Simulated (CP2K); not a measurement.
**AlGeH5S (SMILES [AlH2][S][GeH3]) at IPEA1-xTB**

Aim: the energy change on altering one bond length of AlGeH5S at IPEA1-xTB, from 2 runs. 

Program for the calculation: CP2K 2026.2.

5 further runs of the same task are left out: 1 that didn't finish, 4 set aside as unsound or not needed.

**1. The molecule**

The species is AlGeH5S (8 atoms), meant as a singlet with charge 0. As SMILES, `[AlH2][S][GeH3]`. The shape comes from GFN2-xTB, which is rough for such elements, and wasn't checked as a minimum.

Bond lengths: Al1–S2 2.185 Å, S2–Ge3 2.216 Å, Al1–H4 1.539 Å, Al1–H5 1.539 Å, Ge3–H6 1.505 Å, Ge3–H7 1.499 Å, Ge3–H8 1.506 Å. Angles: Al1–S2–Ge3 92.2°, S2–Al1–H4 120.1°, S2–Al1–H5 120.2°, S2–Ge3–H6 112.6°, S2–Ge3–H7 105.5°, S2–Ge3–H8 112.5°, H4–Al1–H5 119.5°, H6–Ge3–H7 109.4°, H6–Ge3–H8 107.5°, H7–Ge3–H8 109.3°.

**2. Energy and forces at IPEA1-xTB**

File mol.inp:

```
&GLOBAL
   PROJECT_NAME mol
   RUN_TYPE ENERGY_FORCE
   PRINT_LEVEL MEDIUM
&END GLOBAL

&FORCE_EVAL
   METHOD QUICKSTEP
   &DFT
      # Quickstep
      &QS
         METHOD XTB
         EPS_DEFAULT 1.0E-10
         &XTB
            GFN_TYPE TBLITE
            &TBLITE
               METHOD IPEA1
            &END TBLITE
            CHECK_ATOMIC_CHARGES F
         &END XTB
      &END QS
      # no periodic images
      &POISSON
         PERIODIC NONE
         POISSON_SOLVER ANALYTIC
      &END POISSON
      # SCF settings
      &SCF
         SCF_GUESS ATOMIC
         EPS_SCF 1.0E-06
         MAX_SCF 150
         ADDED_MOS 4
         &DIAGONALIZATION
            ALGORITHM STANDARD
         &END DIAGONALIZATION
         &MIXING
            METHOD DIRECT_P_MIXING
            ALPHA 0.4
         &END MIXING
         &SMEAR ON
            METHOD FERMI_DIRAC
            ELECTRONIC_TEMPERATURE [K] 300
         &END SMEAR
      &END SCF
      # extra output
      &PRINT
         &MOMENTS
            PERIODIC F
            REFERENCE COM
            MAX_MOMENT 1
         &END MOMENTS
         &MO ON
            ENERGIES T
            OCCUPATION_NUMBERS T
            NDIGITS 6
            &EACH
               QS_SCF 0
            &END EACH
            ADD_LAST NUMERIC
         &END MO
         &HIRSHFELD OFF
         &END HIRSHFELD
      &END PRINT
   &END DFT
   # atoms, cell and kinds
   &SUBSYS
      # box in angstrom
      &CELL
         ABC 20.3 20.2 19.2
         PERIODIC NONE
      &END CELL
      &COORD
         Al    -0.934040     1.054600    -1.127920
         S      0.917010    -0.087730    -1.337760
         Ge     0.803040    -0.820990     0.750580
         H     -2.291560     0.384380    -1.406330
         H     -0.897650     2.494220    -0.584470
         H      0.839800     0.296780     1.757940
         H      2.006230    -1.696590     0.935360
         H     -0.442830    -1.624670     1.012600
      &END COORD
      &TOPOLOGY
         &CENTER_COORDINATES
         &END CENTER_COORDINATES
      &END TOPOLOGY
   &END SUBSYS
   &PRINT
      &FORCES ON
      &END FORCES
   &END PRINT
&END FORCE_EVAL
```

Started as:

```sh
$ OMP_NUM_THREADS=1 cp2k.psmp mol.inp > mol.out
```

Standard output:

```text
CP2K| version string:                                       CP2K version 2026.2
[...]
 GLOBAL| Method name                                                        CP2K
[...]
 GLOBAL| Run type                                                   ENERGY_FORCE
[...]
                             - Atoms:                                          8
[...]
                             - Spherical basis functions:                     37
[...]
 Number of electrons:                                                         18
[...]
  *** SCF run converged in    12 steps ***
[...]
  Fermi energy:                                                -0.28257588085146
[...]
 TB_DIPOLE| Moment [Debye]         -1.23749089       1.13715537      -0.82203670
 TB_DIPOLE| Derivative [a.u.]       0.00000000       0.00000000       0.00000000
[...]
 ENERGY| Total FORCE_EVAL ( QS ) energy [hartree]            -10.205403174364214
 FORCES| Atomic forces [hartree/bohr]
 FORCES|   Atom     x               y               z               |f|
 FORCES|      1 -1.09138871E-02  3.98465630E-03  8.17378186E-03   1.42056723E-02
 FORCES|      2  4.19709671E-03 -2.37353185E-03 -9.50714076E-04   4.91458355E-03
 FORCES|      3 -2.99914344E-03  3.54051689E-03 -4.54805721E-03   6.49730295E-03
 FORCES|      4  9.59641163E-03  3.21198604E-03  9.98115196E-04   1.01687858E-02
 FORCES|      5  1.33374188E-03 -9.27982834E-03 -3.85793681E-03   1.01379366E-02
 FORCES|      6 -2.27828998E-04 -6.31743897E-03 -2.42246312E-03   6.76980567E-03
 FORCES|      7 -7.06139428E-03  4.17983410E-03  1.42376506E-03   8.32834972E-03
 FORCES|      8  6.07500355E-03  3.05380582E-03  1.18350910E-03   6.90160068E-03
 FORCES| Sum     7.28583860E-17  3.90312782E-18  4.22838847E-17
 FORCES| Total atomic force                                       8.43297440E-17
[...]
```

Wall time 0.22 s (1 thread of Arm Neoverse V2, shared host).

**3. The distorted shape, same level**

File calc.inp:

```
&GLOBAL
  PROJECT calc
  RUN_TYPE ENERGY_FORCE
  PRINT_LEVEL MEDIUM
&END GLOBAL

&FORCE_EVAL
  METHOD QS
  &DFT
    &QS
      METHOD XTB
      EPS_DEFAULT 1.0E-10
      &XTB
        GFN_TYPE TBLITE
        &TBLITE
          METHOD IPEA1
        &END TBLITE
        CHECK_ATOMIC_CHARGES F
      &END XTB
    &END QS
    &POISSON
      PERIODIC NONE
      POISSON_SOLVER ANALYTIC
    &END POISSON
    &SCF
      SCF_GUESS ATOMIC
      EPS_SCF 1.0E-06
      MAX_SCF 150
      ADDED_MOS 4
      &DIAGONALIZATION
        ALGORITHM STANDARD
      &END DIAGONALIZATION
      &MIXING
        METHOD DIRECT_P_MIXING
        ALPHA 0.4
      &END MIXING
      &SMEAR ON
        METHOD FERMI_DIRAC
        ELECTRONIC_TEMPERATURE [K] 300
      &END SMEAR
    &END SCF
    &PRINT
      &MOMENTS
        PERIODIC F
        REFERENCE COM
        MAX_MOMENT 1
      &END MOMENTS
      &MO ON
        ENERGIES T
        OCCUPATION_NUMBERS T
        NDIGITS 6
        &EACH
          QS_SCF 0
        &END EACH
        ADD_LAST NUMERIC
      &END MO
      &HIRSHFELD OFF
      &END HIRSHFELD
    &END PRINT
  &END DFT
  &SUBSYS
    &CELL
      ABC 20.2 20.1 19.2
      PERIODIC NONE
    &END CELL
    &COORD
      Al    -0.813685     0.967013    -1.109436
      S      1.037365    -0.175317    -1.319276
      Ge     0.923395    -0.908577     0.769064
      H     -2.171205     0.296793    -1.387846
      H     -0.777295     2.406633    -0.565986
      H      0.960155     0.209193     1.776424
      H      2.006230    -1.696590     0.935360
      H     -0.322475    -1.712257     1.031084
    &END COORD
    &TOPOLOGY
      &CENTER_COORDINATES
      &END CENTER_COORDINATES
    &END TOPOLOGY
  &END SUBSYS
  &PRINT
    &FORCES ON
    &END FORCES
  &END PRINT
&END FORCE_EVAL
```

Started as:

```sh
$ OMP_NUM_THREADS=1 cp2k.psmp -i calc.inp -o calc.out
```

Standard output:

```text
CP2K| version string:                                       CP2K version 2026.2
[...]
 GLOBAL| Method name                                                        CP2K
[...]
 GLOBAL| Run type                                                   ENERGY_FORCE
[...]
                             - Atoms:                                          8
[...]
                             - Spherical basis functions:                     37
[...]
 Number of electrons:                                                         18
[...]
  *** SCF run converged in    13 steps ***
[...]
  Fermi energy:                                                -0.28110609845560
[...]
 TB_DIPOLE| Moment [Debye]         -1.24913994       1.16258914      -0.86844983
 TB_DIPOLE| Derivative [a.u.]       0.00000000       0.00000000       0.00000000
[...]
 ENERGY| Total FORCE_EVAL ( QS ) energy [hartree]            -10.193344594613512
 FORCES| Atomic forces [hartree/bohr]
 FORCES|   Atom     x               y               z               |f|
 FORCES|      1 -1.09617663E-02  4.08476151E-03  7.99847489E-03   1.41711396E-02
 FORCES|      2  3.86487207E-03 -1.70737575E-03 -2.09515087E-03   4.71614517E-03
 FORCES|      3 -9.51419481E-02  7.03280853E-02 -1.80062197E-02   1.19675619E-01
 FORCES|      4  9.52960613E-03  3.12742402E-03  1.10412419E-03   1.00902559E-02
 FORCES|      5  1.34039789E-03 -9.25417984E-03 -3.70944891E-03   1.00596482E-02
 FORCES|      6 -2.42921574E-03 -4.62932090E-03 -2.06733334E-03   5.62188298E-03
 FORCES|      7  9.02208616E-02 -6.62435952E-02  1.54108010E-02   1.12984559E-01
 FORCES|      8  3.57719242E-03  4.29420082E-03  1.36475278E-03   5.75317447E-03
 FORCES| Sum     1.08420217E-17  9.19403442E-17 -1.06251813E-17
 FORCES| Total atomic force                                       9.31851426E-17
[...]
```

Run time: 0.22 s. Hardware: 1 thread of Arm Neoverse V2, shared host.

**4. Outcome**

Level: IPEA1-xTB.

| quantity | value |
| --- | --- |
| first shape: total energy | -10.20540 Eh |
| first shape: dipole moment (from atomic charges alone) | 1.87 D |
| first shape: HOMO energy | -12.28 eV |
| first shape: LUMO energy | -6.79 eV |
| first shape: HOMO–LUMO gap | 5.49 eV |
| first shape: largest force on an atom | 0.730 eV/Å |
| distorted shape: total energy | -10.19334 Eh |
| distorted shape: dipole moment (from atomic charges alone) | 1.91 D |
| distorted shape: HOMO energy | -12.30 eV |
| distorted shape: LUMO energy | -6.75 eV |
| distorted shape: HOMO–LUMO gap | 5.55 eV |
| distorted shape: largest force on an atom | 6.154 eV/Å |
| energy change with the Ge3–H7 bond shortened from 1.499 to 1.350 Å | 0.328 eV |

**Reading.** With the Ge3–H7 bond shortened from 1.499 to 1.350 Å the energy rises by 0.33 eV (7.6 kcal/mol). The first shape isn't relaxed at this level, so the change isn't measured from a minimum. The largest force (first shape) is 0.73 eV/Å: the shape isn't a stationary point for this species at this level. The dipole (first shape) comes from point charges on the atoms alone, without atomic dipoles, so it is partial. The dipole (distorted shape) comes from point charges on the atoms alone, without atomic dipoles, so it is partial.
